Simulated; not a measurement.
# Cd6PtS2 (element-swapped structure): how the settings move a single-point run

Aim: see which settings change the result for Cd6PtS2 (element-swapped structure), by how much, and at what cost.

Method: reference: DFT r2SCAN, plane waves, PAW, scalar-relativistic, no spin polarisation.

1 further run of the same task is left out (set aside as unsound or not needed).

## Step 1: Starting point

The structure is cubic, space group Fm-3m (No. 225). Conventional cell: a = 9.287 Å, b = 9.287 Å, c = 9.287 Å, α = 90.00°, β = 90.00°, γ = 90.00°. Around S (site symmetry -43m) lie 12 Cd at 3.29 Å. Cd (site symmetry 4mm) is surrounded by 1 Pt at 2.22 Å. Around Pt (site symmetry m-3m) lie 6 Cd at 2.22 Å.

Coordinates:

```cif
data_structure
_symmetry_space_group_name_H-M 'Fm-3m'
_symmetry_Int_Tables_number 225
_cell_length_a 9.2873
_cell_length_b 9.2873
_cell_length_c 9.2873
_cell_angle_alpha 90.000
_cell_angle_beta 90.000
_cell_angle_gamma 90.000
_cell_volume 801.07
loop_
_atom_site_label
_atom_site_type_symbol
_atom_site_symmetry_multiplicity
_atom_site_Wyckoff_symbol
_atom_site_fract_x
_atom_site_fract_y
_atom_site_fract_z
_atom_site_occupancy
S1 S 8 c 0.25000 0.75000 0.75000 1
Cd1 Cd 24 e 0.50000 0.00000 0.73920 1
Pt1 Pt 4 a 0.00000 0.00000 0.00000 1
```

## Step 2: The reference run

input.yaml

```yaml
crystal:
  lattice:
    - [0.0, 4.643661, 4.643661]
    - [4.643661, 0.0, 4.643661]
    - [4.643661, 4.643661, 0.0]
  atoms:
    - { symbol: S, position: [0.25, 0.25, 0.25] }
    - { symbol: S, position: [0.75, 0.75, 0.75] }
    - { symbol: Cd, position: [0.2392, 0.2392, 0.7608] }
    - { symbol: Cd, position: [0.7608, 0.7608, 0.2392] }
    - { symbol: Cd, position: [0.7608, 0.2392, 0.2392] }
    - { symbol: Cd, position: [0.2392, 0.7608, 0.7608] }
    - { symbol: Cd, position: [0.2392, 0.7608, 0.2392] }
    - { symbol: Cd, position: [0.7608, 0.2392, 0.7608] }
    - { symbol: Pt, position: [0.0, 0.0, 0.0] }
  symmetry: { tolerance: 0.0003 }
kpoints:
  mp_grid: { grid: [4, 4, 4], shift: [0, 0, 0] }
magnetization:
  spin_polarized: false
scf:
  occupations: { method: fermi_dirac, width: 0.065 }
hamiltonian:
  pseudopotentials: { kind: paw }
  xc: r2scan
basis:
  ecutwfc: 500
output:
  forces: true
  stress: true
  eigenvalues: true
```

Command:

```
$ dft run input.yaml --threads 1 --pin off --max-ram 2560MiB --backend cpu --events-out ev --progress --plain --runs-dir out
```

Log, cut to the lines that bear on the results:

```text
Warning: RAYON_NUM_THREADS=1 ignored (pool sized by the plan → 1); use --threads N
[...]
Pseudopotentials: kind: paw
Pseudopotential: S, paw, valence charge 6, recommended cutoff 500 eV (meta_gga), S.paw
Pseudopotential: Cd, paw, valence charge 20, recommended cutoff 500 eV (meta_gga), Cd.paw
Pseudopotential: Pt, paw, valence charge 18, recommended cutoff 500 eV (meta_gga), Pt.paw
Functional definition: r2SCAN
[...]
Crystal: 9 atoms, lattice volume = 200.268 Å³
Basis set: ecut = 500 eV, 5029 PW (Γ), exchange–correlation on 192×192×192 points (64 copies of the dense FFT grid, shifted against one another)
Bands: 90, of which v1, the nominal top of the filled ones, is band 75 counted from 1 (74 counted from 0)
Symmetry: 48 space group operations
Space group: Fm-3m (ITA 225), of the structure as read, at distance tolerance 1.8e-3 Å
k-points: 8 of 64
[...]
SCF iter   1: F=—  HF=-63949.460367 eV  |F-HF|=—  |Δ(HF+E_count)|=         —  Δρ=8.75e-3  dr2=9.48e-2  dr2_τ=1.80e-1  ethr=1.77e-3  ⟨swp⟩=5.2  Hψ=2531  notcnv=0  defer=19
[...]
SCF iter   8: F=-63949.495114 eV  HF=-63949.495114 eV  |F-HF|=3.97e-9  |Δ(HF+E_count)|=   2.72e-8  Δρ=3.19e-6  dr2=1.91e-8  dr2_τ=7.81e-10  ethr=6.67e-11  ⟨swp⟩=8.8  Hψ=2688  notcnv=0
[...]
SCF converged after 8 iterations
Free energy (F): -63949.495114 eV
[...]
E sigma→0 (E₀):  -63949.466992 eV
Entropy (-TS):   -0.056244 eV (-6.249 meV/atom)
Fermi energy:    11.727359 eV
[...]
--- Forces (eV/Å), atoms counted from 1 ---
  atom   1  S     -0.00000000     0.00000000    -0.00000000
  atom   2  S     -0.00000000    -0.00000000     0.00000000
  atom   3  Cd     0.00000000    -0.00000000     8.68781211
  atom   4  Cd     0.00000000    -0.00000000    -8.68781211
  atom   5  Cd     8.68781211    -0.00000000     0.00000000
  atom   6  Cd    -8.68781211     0.00000000     0.00000000
  atom   7  Cd     0.00000000     8.68781211    -0.00000000
  atom   8  Cd    -0.00000000    -8.68781211    -0.00000000
[...]
--- Stress (GPa, compression-positive) ---
       25.506895      -0.000000      -0.000000
        0.000000      25.506895       0.000000
       -0.000000       0.000000      25.506895
  P = ⅓ Tr σ = 25.5069 GPa (255.069 kbar)
--- Band table (eV; the first three rows and the last of 8) ---
[...]
```

Wall time 18 s (1 thread of Arm Neoverse V1, shared host); peak memory 0.99 GiB.

## Step 3: Changed: hubbard.sites [{species: Pt, l: d, u_eff: 1.0}], hubbard.double_counting fll

Edit input.yaml of step 2 so:

```diff
@@ -25,2 +25,3 @@
   xc: r2scan
+  hubbard: { sites: [{ species: Pt, l: d, u_eff: 1.0 }], double_counting: fll }
 basis:
```

Command:

```
$ dft run input.yaml --threads 1 --pin off --max-ram 2560MiB --backend cpu --events-out ev --progress --plain --runs-dir out
```

Log, cut to the lines that bear on the results:

```text
Warning: RAYON_NUM_THREADS=1 ignored (pool sized by the plan → 1); use --threads N
S: projections on atomic orbitals take those of the free atom [Ne] 3s2 3p4, of charge +0.00 (hamiltonian.pseudopotentials.projection_atoms); the dataset's partial waves leave at most 1.6e-7 of an orbital's norm unspanned inside its sphere
Cd: projections on atomic orbitals take those of the free atom [Ar 3d10] 4s2 4p6 4d10 5s2, of charge +0.00 (hamiltonian.pseudopotentials.projection_atoms); the dataset's partial waves leave at most 1.3e-5 of an orbital's norm unspanned inside its sphere
Pt: projections on atomic orbitals take those of the free atom [Kr 4d10 4f14] 5s2 5p6 5d9 6s1, of charge +0.00 (hamiltonian.pseudopotentials.projection_atoms); the dataset's partial waves leave at most 9.1e-5 of an orbital's norm unspanned inside its sphere
[...]
[... 1 set-up line as earlier in the session ...]
[...]
SCF converged after 9 iterations
Free energy (F): -63949.312212 eV
[...]
E sigma→0 (E₀):  -63949.284345 eV
Entropy (-TS):   -0.055734 eV (-6.193 meV/atom)
Fermi energy:    11.725319 eV
[...]
--- Forces (eV/Å), atoms counted from 1 ---
  atom   1  S     -0.00000000    -0.00000000     0.00000000
  atom   2  S     -0.00000000    -0.00000000     0.00000000
  atom   3  Cd     0.00000000     0.00000000     8.66681544
  atom   4  Cd     0.00000000    -0.00000000    -8.66681544
  atom   5  Cd     8.66681544    -0.00000000    -0.00000000
  atom   6  Cd    -8.66681544     0.00000000     0.00000000
  atom   7  Cd     0.00000000     8.66681544     0.00000000
  atom   8  Cd    -0.00000000    -8.66681544    -0.00000000
[...]
--- Stress (GPa, compression-positive) ---
       25.429722       0.000000      -0.000000
       -0.000000      25.429722      -0.000000
       -0.000000      -0.000000      25.429722
  P = ⅓ Tr σ = 25.4297 GPa (254.297 kbar)
--- Band table (eV; the first three rows and the last of 8) ---
[...]
Occupation matrices written to <dir>
```

Run time: 24 s. Hardware: 1 thread of Arm Neoverse V1, shared host; peak memory 1.1 GiB.

Changing the Hubbard U moves the energy by +20.3 meV/atom, and the largest force goes from 8.69 to 8.67 eV/Å. The U term adds an energy of its own, so the shift says nothing about which run is better. Cost: 9 SCF cycles against 8.

## Step 4: Variant: mp_grid.shift [0.5, 0.5, 0.5]

Edit input.yaml of step 2 so:

```diff
@@ -17,3 +17,3 @@
 kpoints:
-  mp_grid: { grid: [4, 4, 4], shift: [0, 0, 0] }
+  mp_grid: { grid: [4, 4, 4], shift: [0.5, 0.5, 0.5] }
 magnetization:
```

Command:

```
$ dft run input.yaml --threads 1 --pin off --max-ram 2560MiB --backend cpu --events-out ev --progress --plain --runs-dir out
```

Log, cut to the lines that bear on the results:

```text
Warning: crystal.symmetry: narrowed to the stabiliser of the k-point mesh — unitary ops 48 → 12; excluded 36 operations that carry a point of the 4×4×4 mesh (shift [0.5, 0.5, 0.5]) off the mesh (the run samples exactly the mesh kpoints.mp_grid names, as under crystal.symmetry.detect: [...]
Warning: RAYON_NUM_THREADS=1 ignored (pool sized by the plan → 1); use --threads N
[...]
[... 5 set-up lines as earlier in the session ...]
[...]
Crystal: 9 atoms, lattice volume = 200.268 Å³
Basis set: ecut = 500 eV, 5029 PW (Γ), exchange–correlation on 192×192×192 points (64 copies of the dense FFT grid, shifted against one another)
Bands: 90, of which v1, the nominal top of the filled ones, is band 75 counted from 1 (74 counted from 0)
Symmetry: 12 space group operations
[...]
SCF iter   9: F=-63949.423058 eV  HF=-63949.423058 eV  |F-HF|=8.22e-10  |Δ(HF+E_count)|=   6.40e-9  Δρ=1.89e-6  dr2=1.60e-8  dr2_τ=3.49e-10  ethr=6.67e-11  ⟨swp⟩=4.2  Hψ=2648  notcnv=0
[...]
SCF converged after 9 iterations
Free energy (F): -63949.423058 eV
[...]
E sigma→0 (E₀):  -63949.382149 eV
Entropy (-TS):   -0.081818 eV (-9.091 meV/atom)
Fermi energy:    11.651770 eV
[...]
--- Forces (eV/Å), atoms counted from 1 ---
  atom   1  S      0.04961020     0.04961020     0.04961020
  atom   2  S     -0.04961020    -0.04961020    -0.04961020
  atom   3  Cd    -0.00167981    -0.00167981     8.66084905
  atom   4  Cd     0.00167981     0.00167981    -8.66084905
  atom   5  Cd     8.66084905    -0.00167981    -0.00167981
  atom   6  Cd    -8.66084905     0.00167981     0.00167981
  atom   7  Cd    -0.00167981     8.66084905    -0.00167981
  atom   8  Cd     0.00167981    -8.66084905     0.00167981
[...]
--- Stress (GPa, compression-positive) ---
       25.598690       0.269540       0.269540
        0.269540      25.598690       0.269540
        0.269540       0.269540      25.598690
  P = ⅓ Tr σ = 25.5987 GPa (255.987 kbar)
--- Band table (eV; the first three rows and the last of 10) ---
[...]
```

It took 27 s on 1 thread of Arm Neoverse V1, shared host; peak memory 0.99 GiB.

Changing the k-point mesh moves the energy by +8.0 meV/atom, and the largest force goes from 8.69 to 8.66 eV/Å. Sampling errors of the energy have no fixed sign. Cost: 9 SCF cycles against 8, 27 s against 18 s.

## Step 5: Variant: eigensolver.kind davidson, basis.precision f64

Edit input.yaml of step 2 so:

```diff
@@ -22,2 +22,3 @@
   occupations: { method: fermi_dirac, width: 0.065 }
+  eigensolver: { kind: davidson }
 hamiltonian:
@@ -27,2 +28,3 @@
   ecutwfc: 500
+  precision: f64
 output:
```

Command:

```
$ dft run input.yaml --threads 1 --pin off --max-ram 2560MiB --backend cpu --events-out ev --progress --plain --runs-dir out
```

Log, cut to the lines that bear on the results:

```text
Warning: RAYON_NUM_THREADS=1 ignored (pool sized by the plan → 1); use --threads N
[...]
[... 5 set-up lines as earlier in the session ...]
[...]
Crystal: 9 atoms, lattice volume = 200.268 Å³
Basis set: ecut = 500 eV, 5029 PW (Γ), exchange–correlation on 192×192×192 points (64 copies of the dense FFT grid, shifted against one another)
Bands: 90, of which v1, the nominal top of the filled ones, is band 75 counted from 1 (74 counted from 0)
[... 2 set-up lines as earlier in the session ...]
k-points: 8 of 64
[...]
SCF converged after 8 iterations
Free energy (F): -63949.495114 eV
[...]
E sigma→0 (E₀):  -63949.466991 eV
Entropy (-TS):   -0.056245 eV (-6.249 meV/atom)
Fermi energy:    11.727358 eV
[...]
--- Forces (eV/Å), atoms counted from 1 ---
  atom   1  S     -0.00000000     0.00000000     0.00000000
  atom   2  S     -0.00000000    -0.00000000     0.00000000
  atom   3  Cd     0.00000000    -0.00000000     8.68778124
  atom   4  Cd     0.00000000     0.00000000    -8.68778124
  atom   5  Cd     8.68778124    -0.00000000    -0.00000000
  atom   6  Cd    -8.68778124     0.00000000     0.00000000
  atom   7  Cd     0.00000000     8.68778124    -0.00000000
  atom   8  Cd    -0.00000000    -8.68778124    -0.00000000
[...]
--- Stress (GPa, compression-positive) ---
       25.506843      -0.000000       0.000000
        0.000000      25.506843       0.000000
       -0.000000      -0.000000      25.506843
  P = ⅓ Tr σ = 25.5068 GPa (255.068 kbar)
--- Band table (eV; the first three rows and the last of 8) ---
[...]
```

Run time: 30 s. Hardware: 1 thread of Arm Neoverse V1, shared host; peak memory 1 GiB.

Energy and cycle count are those of the reference, so the change (solver and arithmetic precision) left the result and the number of cycles as they were. Cost: 30 s against 18 s.

## Step 6: All runs together

| run | ending | energy change | pressure (GPa) | gap (eV) | force (eV/Å) | cycles | time |
| --- | --- | --- | --- | --- | --- | --- | --- |
| reference | converged | 0 | 25.5 | 0.00 | 8.69 | 8 | 18 s |
| 1: hubbard.sites [{species: Pt, l: d, u_eff: 1.0}], hubbard.double_counting fll | converged | +20.3 meV/atom (U changed: no physical gain or loss) | 25.4 | 0.00 | 8.67 | 9 | 24 s |
| 2: mp_grid.shift [0.5, 0.5, 0.5] | converged | +8.0 meV/atom | 25.6 | 0.00 | 8.66 | 9 | 27 s |
| 3: eigensolver.kind davidson, basis.precision f64 | converged | 0.0 meV/atom | 25.5 | 0.00 | 8.69 | 8 | 30 s |

Residual by cycle in the longest SCF loop of each run; runs are numbered as in the table. The quantity is the density residual dr2, in eV.

| cycle | reference | run 1 | run 2 | run 3 |
| --- | --- | --- | --- | --- |
| 1 | 0.0948 | 3.28 | 0.101 | 0.0941 |
| 2 | 0.0198 | 0.259 | 0.024 | 0.0214 |
| 3 | 0.00282 | 0.0931 | 0.00248 | 0.0036 |
| 4 | 1.6e-4 | 0.00639 | 2.8e-4 | 2.2e-4 |
| 5 | 2.7e-5 | 7.6e-4 | 3.3e-5 | 2.5e-5 |
| 6 | 2.8e-6 | 1.0e-4 | 3.2e-6 | 4.2e-6 |
| 7 | 1.8e-7 | 6.5e-6 | 4.7e-7 | 3.7e-7 |
| 8 | 1.9e-8 | 5.0e-7 | 1.1e-7 | 5.5e-8 |
| 9 | - | 6.9e-8 | 1.6e-8 | - |

Of the converged runs whose energies compare with the reference's, «mp_grid.shift [0.5, 0.5, 0.5]» moves the energy most (+8.0 meV/atom). A changed U is a change of model: its shifts are not errors of convergence. The structure is not at rest: the sound run finds 26 GPa, so these are no properties of the relaxed crystal. 

The reference is no final answer either: it is run without spin, though an odd electron count or open d shells could carry moments; the structure is made up and not relaxed.
